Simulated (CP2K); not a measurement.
# CH7BClN (SMILES C[NH2+][BH2-]Cl): a chain of runs

We compute a structure relaxation (PM6), then the harmonic vibrations of CH7BClN. 

The results are computed with CP2K 2026.2.

2 further runs of the same task are left out: 2 set aside as unsound or not needed.

**1. Starting point**

The species is CH7BClN (11 atoms), meant as a singlet with charge 0. As SMILES, `C[NH2+][BH2-]Cl`. All atoms were displaced at random from a relaxed shape. The run starts from this shape.

Bond lengths: C1–N2 1.425 Å, N2–B3 1.604 Å, B3–Cl4 1.860 Å, C1–H5 1.016 Å, C1–H6 1.127 Å, C1–H7 1.165 Å, N2–H8 1.027 Å, N2–H9 1.011 Å, B3–H10 1.228 Å, B3–H11 1.152 Å. Some angles: C1–N2–B3 116.3°, N2–B3–Cl4 100.2°, C1–N2–H8 109.6°, C1–N2–H9 107.1°, B3–N2–H8 107.8°, B3–N2–H9 107.2°, N2–C1–H5 112.9°, N2–C1–H6 115.5°, N2–C1–H7 109.8°, N2–B3–H10 109.3°.

**2. A geometry optimisation at PM6 (run 1)**

Input file molecule.pdb:

```
HETATM    1 C    MOL A   1      -0.167   1.298   0.184  1.00  0.00           C
HETATM    2 N    MOL A   1      -0.434  -0.005  -0.327  1.00  0.00           N
HETATM    3 B    MOL A   1       0.489  -1.191   0.233  1.00  0.00           B
HETATM    4 Cl   MOL A   1      -0.183  -2.621  -0.749  1.00  0.00          CL
HETATM    5 H    MOL A   1      -0.159   1.331   1.199  1.00  0.00           H
HETATM    6 H    MOL A   1      -0.840   2.117  -0.198  1.00  0.00           H
HETATM    7 H    MOL A   1       0.917   1.618  -0.100  1.00  0.00           H
HETATM    8 H    MOL A   1      -0.349   0.002  -1.350  1.00  0.00           H
HETATM    9 H    MOL A   1      -1.390  -0.230  -0.085  1.00  0.00           H
HETATM   10 H    MOL A   1       1.645  -1.018  -0.143  1.00  0.00           H
HETATM   11 H    MOL A   1       0.357  -1.300   1.372  1.00  0.00           H
END
```

Input file run.inp:

```
&GLOBAL
 PROJECT run
 RUN_TYPE GEO_OPT
 PRINT_LEVEL LOW
&END GLOBAL

&FORCE_EVAL
 METHOD QUICKSTEP
 &DFT
  # Quickstep
  &QS
   METHOD PM6
   EPS_DEFAULT 1.0E-10
   &SE
    &COULOMB
     CUTOFF [angstrom] 50
     RC_RANGE [angstrom] 0
    &END COULOMB
    &EXCHANGE
     CUTOFF [angstrom] 50
     RC_RANGE [angstrom] 0
    &END EXCHANGE
   &END SE
  &END QS
  # no periodic images
  &POISSON
   PERIODIC NONE
   POISSON_SOLVER ANALYTIC
  &END POISSON
  # SCF settings
  &SCF
   SCF_GUESS ATOMIC
   EPS_SCF 1.0E-07
   MAX_SCF 100
   ADDED_MOS 2
   &DIAGONALIZATION
    ALGORITHM STANDARD
   &END DIAGONALIZATION
   &MIXING
    METHOD DIRECT_P_MIXING
    ALPHA 0.4
   &END MIXING
  &END SCF
  # extra output
  &PRINT
   &MOMENTS
    PERIODIC F
    REFERENCE COM
    MAX_MOMENT 1
   &END MOMENTS
   &MULLIKEN OFF
   &END MULLIKEN
   &HIRSHFELD OFF
   &END HIRSHFELD
  &END PRINT
 &END DFT
 # atoms, cell and kinds
 &SUBSYS
  # box in angstrom
  &CELL
   ABC 15 16.7 14.7
   PERIODIC NONE
  &END CELL
  &TOPOLOGY
   COORD_FILE_NAME molecule.pdb
   COORD_FILE_FORMAT PDB
   CONN_FILE_FORMAT OFF
   &CENTER_COORDINATES
   &END CENTER_COORDINATES
  &END TOPOLOGY
 &END SUBSYS
&END FORCE_EVAL

&MOTION
 &GEO_OPT
  OPTIMIZER BFGS
  MAX_ITER 100
  MAX_FORCE 1.0E-04
  RMS_FORCE 6.7E-05
 &END GEO_OPT
 &PRINT
  &TRAJECTORY
   &EACH
    GEO_OPT 1
   &END EACH
  &END TRAJECTORY
  &FORCES ON
   &EACH
    GEO_OPT 1
   &END EACH
  &END FORCES
  &RESTART OFF
  &END RESTART
  &RESTART_HISTORY OFF
  &END RESTART_HISTORY
 &END PRINT
&END MOTION
```

Run with:

```sh
$ OMP_NUM_THREADS=1 cp2k.psmp -i run.inp > run.out 2>&1
```

Output:

```text
CP2K| version string:                                       CP2K version 2026.2
[...]
 GLOBAL| Method name                                                        CP2K
[...]
 GLOBAL| Run type                                                        GEO_OPT
[...]
                             - Atoms:                                         11
[...]
                             - Spherical basis functions:                     28
[...]
 Number of electrons:                                                         26
[...]
     1 P_Mix/Diag. 0.40E+00    0.0     0.83774335       -19.8923595426 -1.99E+01
[...]
  *** SCF run converged in    19 steps ***
[...]
 ENERGY| Total FORCE_EVAL ( QS ) energy [hartree]            -26.051597680830291
[...]
 OPT| Step number                                                              0
[...]
 OPT| Total energy [hartree]                                      -26.0515976808
[...]
 OPT| Step number                                                             10
[...]
 OPT| Total energy [hartree]                                      -26.0654144643
[...]
 OPT| Step number                                                             11
[...]
 OPT| Total energy [hartree]                                      -26.0654146204
[...]
 ***                    GEOMETRY OPTIMIZATION COMPLETED                      ***
[...]
     9 DIIS/Diag.  0.40E-07    0.0     0.00000002       -26.0654146204 -3.55E-14
  *** SCF run converged in     9 steps ***
  Core-core repulsion energy [eV]:                           1627.62741245542043
  Core Hamiltonian energy [eV]:                             -1108.24450917451077
  Two-electron integral energy [eV]:                        -2457.31781179535528
  Electronic energy [eV]:                                   -2336.90341507218864
  Total energy [eV]:                                         -709.27600261676810
  Atomic reference energy [eV]:                               706.59555349901530
  Heat of formation [kcal/mol]:                               -61.81262998831394
[...]
 SE_DIPOLE| Moment [Debye]          2.39324904      -6.95310398       0.51724121
 SE_DIPOLE| Derivative [a.u.]       0.00000000       0.00000000       0.00000000
 ENERGY| Total FORCE_EVAL ( QS ) energy [hartree]            -26.065414620428264
[...]
```

Wall time 0.87 s (1 thread of Arm Neoverse N1, shared host); peak memory 0.14 GiB.

Steps, from the record of the run:

```tsv
step	energy from the first frame kept (eV)	largest force (eV/Å)
1	0.0000	1.6534
2	-0.0672	0.3928
3	-0.0759	0.2093
4	-0.0791	0.1318
5	-0.0818	0.1453
6	-0.0844	0.1978
7	-0.0862	0.1531
8	-0.0868	0.0684
9	-0.0869	0.0149
10	-0.0869	0.0066
11	-0.0869	0.0037
12	-0.0869	0.0037
```

After the run. Bond lengths: C1–N2 1.496 Å, N2–B3 1.600 Å, B3–Cl4 1.863 Å, C1–H5 1.108 Å, C1–H6 1.101 Å, C1–H7 1.108 Å, N2–H8 1.031 Å, N2–H9 1.030 Å, B3–H10 1.199 Å, B3–H11 1.199 Å. Some angles: C1–N2–B3 109.9°, N2–B3–Cl4 102.2°, C1–N2–H8 110.6°, C1–N2–H9 110.7°, B3–N2–H8 109.2°, B3–N2–H9 109.1°, N2–C1–H5 110.7°, N2–C1–H6 112.6°, N2–C1–H7 110.8°, N2–B3–H10 109.9°.

**3. The harmonic vibrations at PM6 (run 2)**

Input file molecule.pdb:

```
HETATM    1 C    MOL A   1       7.265   9.916   7.523  1.00  0.00           C
HETATM    2 N    MOL A   1       6.892   8.583   6.955  1.00  0.00           N
HETATM    3 B    MOL A   1       7.866   7.452   7.532  1.00  0.00           B
HETATM    4 Cl   MOL A   1       7.248   5.921   6.669  1.00  0.00          CL
HETATM    5 H    MOL A   1       7.229   9.896   8.630  1.00  0.00           H
HETATM    6 H    MOL A   1       6.606  10.725   7.172  1.00  0.00           H
HETATM    7 H    MOL A   1       8.308  10.178   7.255  1.00  0.00           H
HETATM    8 H    MOL A   1       6.958   8.595   5.927  1.00  0.00           H
HETATM    9 H    MOL A   1       5.919   8.345   7.196  1.00  0.00           H
HETATM   10 H    MOL A   1       8.994   7.673   7.191  1.00  0.00           H
HETATM   11 H    MOL A   1       7.699   7.337   8.714  1.00  0.00           H
END
```

Input file job.inp:

```
&FORCE_EVAL
  METHOD QUICKSTEP
  &DFT
    CHARGE 0
    MULTIPLICITY 1
    &QS
      METHOD PM6
      EPS_DEFAULT 1.0E-10
      &SE
        &COULOMB
          CUTOFF [angstrom] 50
          RC_RANGE [angstrom] 0
        &END COULOMB
        &EXCHANGE
          CUTOFF [angstrom] 50
          RC_RANGE [angstrom] 0
        &END EXCHANGE
      &END SE
    &END QS
    &POISSON
      PERIODIC NONE
      POISSON_SOLVER ANALYTIC
    &END POISSON
    &SCF
      SCF_GUESS ATOMIC
      EPS_SCF 1.0E-08
      MAX_SCF 100
      ADDED_MOS 2
      &DIAGONALIZATION
        ALGORITHM STANDARD
      &END DIAGONALIZATION
      &MIXING
        METHOD DIRECT_P_MIXING
        ALPHA 0.4
      &END MIXING
    &END SCF
    &PRINT
      &MOMENTS
        PERIODIC F
        REFERENCE COM
        MAX_MOMENT 1
      &END MOMENTS
      &MULLIKEN OFF
      &END MULLIKEN
      &HIRSHFELD OFF
      &END HIRSHFELD
    &END PRINT
  &END DFT
  &SUBSYS
    &CELL
      ABC [angstrom] 15.1 16.8 14.8
      PERIODIC NONE
    &END CELL
    &TOPOLOGY
      COORD_FILE_NAME molecule.pdb
      COORD_FILE_FORMAT PDB
      CONN_FILE_FORMAT OFF
      &CENTER_COORDINATES
      &END CENTER_COORDINATES
    &END TOPOLOGY
  &END SUBSYS
&END FORCE_EVAL

&VIBRATIONAL_ANALYSIS
  DX 0.01
  INTENSITIES T
  NPROC_REP 1
  &PRINT
    &PROGRAM_RUN_INFO ON
    &END PROGRAM_RUN_INFO
  &END PRINT
&END VIBRATIONAL_ANALYSIS

&GLOBAL
  PROJECT_NAME job
  RUN_TYPE VIBRATIONAL_ANALYSIS
  PRINT_LEVEL LOW
&END GLOBAL
```

Run with:

```sh
$ OMP_NUM_THREADS=1 cp2k.psmp -i job.inp -o job.out
```

Output:

```text
CP2K| version string:                                       CP2K version 2026.2
[...]
 GLOBAL| Method name                                                        CP2K
[...]
 GLOBAL| Run type                                           VIBRATIONAL_ANALYSIS
[...]
                             - Atoms:                                         11
[...]
                             - Spherical basis functions:                     28
[...]
  Dipole moment [Debye]
    X=    0.00110145 Y=    0.00186067 Z=   -0.00379892     Total=     0.00437117
 VIB|
[...]
 VIB|Frequency (cm^-1)  7.8411801717E+01    1.4113459651E+02    2.3310122620E+02
 VIB|IR int (KM/Mole)   3.4930899090E-01    2.9248766188E+00    1.0657712308E+00
[...]
 VIB|Frequency (cm^-1)  2.6673677265E+03    2.7265934189E+03    2.7624121096E+03
 VIB|IR int (KM/Mole)   8.5446988613E+01    1.6093174766E+02    4.7308821380E+01
[...]
 VIB|Frequency (cm^-1)  2.7678461032E+03    2.8309218003E+03    2.9055956441E+03
 VIB|IR int (KM/Mole)   8.2566063752E+01    1.8629515961E+00    1.5780166251E+01
[...]
```

It took 3.9 s on 1 thread of Arm Neoverse N1, shared host; peak memory 0.14 GiB.

**4. Results**

| quantity | value |
| --- | --- |
| run 1, PM6: total energy at the end | -26.06541 Eh |
| run 1, PM6: dipole moment | 7.37 D |
| run 1, PM6: heat of formation | -61.8 kcal/mol |
| run 2, PM6: lowest harmonic wavenumber | 78 cm⁻¹ |
| run 2, PM6: highest harmonic wavenumber | 2906 cm⁻¹ |
| run 2, PM6: zero-point energy | 226.8 kJ/mol |

In words: The optimisation (run 1, PM6) took 11 steps. All 27 modes (run 2, PM6) are real, so the shape is a minimum at this level.
